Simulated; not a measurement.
# In2H: a trial structure relaxed, part 3 of 3

Aim: relax a trial structure of In2H and see where it ends.

DFT PBE, scalar-relativistic, plane waves, PAW. Earlier steps stand in the parts before.

## (4) Relaxation on the finer mesh

The end of the coarse run is the new start.

input.yaml reads:

```yaml
crystal:
  lattice:
    - [4.9833871991, 3.2e-09, 0.0]
    - [-2.4916936024, 4.3157399097, 0.0]
    - [0.0, 0.0, 25.4870686]
  atoms:
    - { symbol: In, position: [0.3333333333, 0.6666666667, 0.2891373582] }
    - { symbol: In, position: [0.6666666667, 0.3333333333, 0.2891373582] }
    - { symbol: H, position: [0.0, 0.0, 0.287977625] }
  periodic: [true, true, false]
basis:
  ecutwfc: 420
kpoints:
  mp_grid: { grid: [12, 12, 1] }
hamiltonian:
  xc: pbe
scf:
  occupations: { method: gaussian, width: 0.1 }
output:
  forces: true
  stress: true
  eigenvalues: true
  write_density: true
  write_potential: true
  elf: true
  volumetric_format: npy
relax:
  adjacent_minimum: "off"
  f_tol: 0.01
  max_steps: 80
  cell: { stress_2d_tol: 0.02 }
```

On the command line:

```
dft run input.yaml --threads 1 --pin off --max-ram 2048MiB --backend cpu --events-out ev --progress --plain --runs-dir out
```

Output, cut to the lines that bear on the results:

```text
Warning: RAYON_NUM_THREADS=1 ignored (pool sized by the plan → 1); use --threads N
[...]
Pseudopotentials: kind: paw
Pseudopotential: In, paw, valence charge 13, recommended cutoff 420 eV (normal), In.paw
Pseudopotential: H, paw, valence charge 1, recommended cutoff 420 eV (normal), H.paw
Functional definition: PBE
[...]
Crystal: 3 atoms, lattice volume = 548.150 Å³
[...]
  cell:  # Å, volume = 542.0713 Å³
    - [4.955676295567634, 3.227401185012314e-9, 9.978992164067067e-132]
    - [-2.4778381505788283, 4.29174156328023, -1.999530484975874e-131]
    - [5.103662388072409e-131, -8.861842584999273e-131, 25.4870686]
  atoms:
    - { symbol: In, position: [0.3333333333333333, 0.6666666666666667, 0.2886683951608162] }
    - { symbol: In, position: [0.6666666666666667, 0.33333333333333337, 0.2886683951608162] }
    - { symbol: H, position: [3.9554458464828645e-35, -2.4792066144933724e-36, 0.28891555107836786] }
```

Run time: 70 s. Hardware: 1 thread of Arm Neoverse V2, shared host; peak memory 0.63 GiB.

Relaxation path:

```
step  energy from step 1 (eV/cell)  largest force component (eV/Å)  area (Å²)
   1                        0.0000                          0.0151     21.507
   2                       -0.0015                          0.0093     21.387
   3                       -0.0022                          0.0033     21.268
   4                       -0.0019                          0.0033     21.268
```

Step 1 is the start. The plane-wave basis is chosen anew at step 4, where the geometry repeats and the energy can jump.

```
                                               before          after
                                 a (Å)          4.983          4.956
                                 b (Å)          4.983          4.956
                                 γ (°)          120.0          120.0
                        area (Å²/atom)           7.17           7.09
thickness between outermost nuclei (Å)           0.03           0.01
                 shortest distance (Å)          2.877          2.861
                           layer group  p6mm (No. 77)  p6mm (No. 77)
```

Density in a lattice plane of the grid's cell (edges 4.96 and 4.96 Å, at 0.289 of the third edge), which holds In and H.

Ten even steps from '0' (0.10 e/Å³) to '9' (11.77 e/Å³):
```
000000000000000000000000
000000000000000000000000
000000000011000000000000
000000012222100000000000
000000135653100000000000
000001369863100000000000
000013699842000000000000
000013676420000000000000
000012333100000000000000
000001111000000011110000
000000000000000133321000
000000000000002467631000
000000000000024899631000
000000000000136896310000
000000000000135653100000
000000000000122221000000
000000000000011000000000
000000000000000000000000
000000000000000000000000
100000000000000000000000
```
Columns run along the first of these edges and rows up along the second, over one cell in 24 and 20 even steps from the bottom left corner. Atoms in the plane (fractional): In at (0.33, 0.67), In at (0.67, 0.33), H at (0.00, 1.00).

ELF in the same plane.

Ten even steps from ' ' (0.00) to '@' (1.00):
```
@@@@@@##==::::::----------------::::::++%%@@@@@@
@@@@##==::::::::::::::::::::::::::::--++%%@@@@@@
%%**--::::::::::::::::::::::::::::::::++##%%@@@@
==::::::::::::::........::::::::::::::--++****++
::::::::::::::..      ..::::::::::::::::::--::::
::::::::::::          ..::::::::::::::::::::::::
----::::::..          ..::::::----::::::::::::::
----::::::          ..::::::----::::::::::::::--
----::::::..    ..::::::------::::::::::::::::--
----::::::::::::::::::------::::::::::::::::::--
----::::::::::::::::------::::::..    ..::::::--
----::::::::::::::----::::::..          ::::::--
--::::::::::::::----::::::..          ..::::::--
::::::::::::::::::::::::::..          ::::::::::
::::::--::::::::::::::::::..      ..::::::::::::
==++****++--::::::::::::::........::::::::::::::
%%@@@@%%##++::::::::::::::::::::::::::::::::--**
@@@@@@@@%%++--::::::::::::::::::::::::::::==##@@
@@@@@@@@%%++::::::----------------::::::==##@@@@
@@@@@@@@##--::::::--------------::::::--##@@@@@@
```
Columns run along the first of these edges and rows up along the second, over one cell in 24 and 20 even steps from the bottom left corner. Atoms in the plane (fractional): In at (0.33, 0.67), In at (0.67, 0.33), H at (0.00, 1.00).

Both are smooth fields of the valence electrons: close to the nuclei they are not physical.

Maxima of ELF outside the ion cores: 1.00 at H.

## (5) Results

The summary covers parts 1 to 3. Changes of volume or cell count from the first structure of part 1.

| quantity | value |
| --- | --- |
| symmetry at the end (tolerance 0.05 Å) | layer group p6/mmm (No. 80) |
| relaxed cell | a = 4.956 Å, b = 4.956 Å, γ = 120.0° |
| area | 7.09 Å²/atom |
| thickness between outermost nuclei | 0.01 Å |
| energy over the elements (uncorrected; H, N, O, F and Cl as molecules) | +0.86 eV/atom |
| gap on the mesh | none (metal) |

**Reading.** The symmetry goes from layer group p6mm (No. 77) to layer group p6/mmm (No. 80) (read at 0.05 Å; 0.001 Å gives p6mm (No. 77)), and the area per atom grows by 23.6 % from the first guess. With a positive formation energy it can't be a ground state. No finished test with a distortion of lower symmetry is shown, so the end may be a saddle point. 
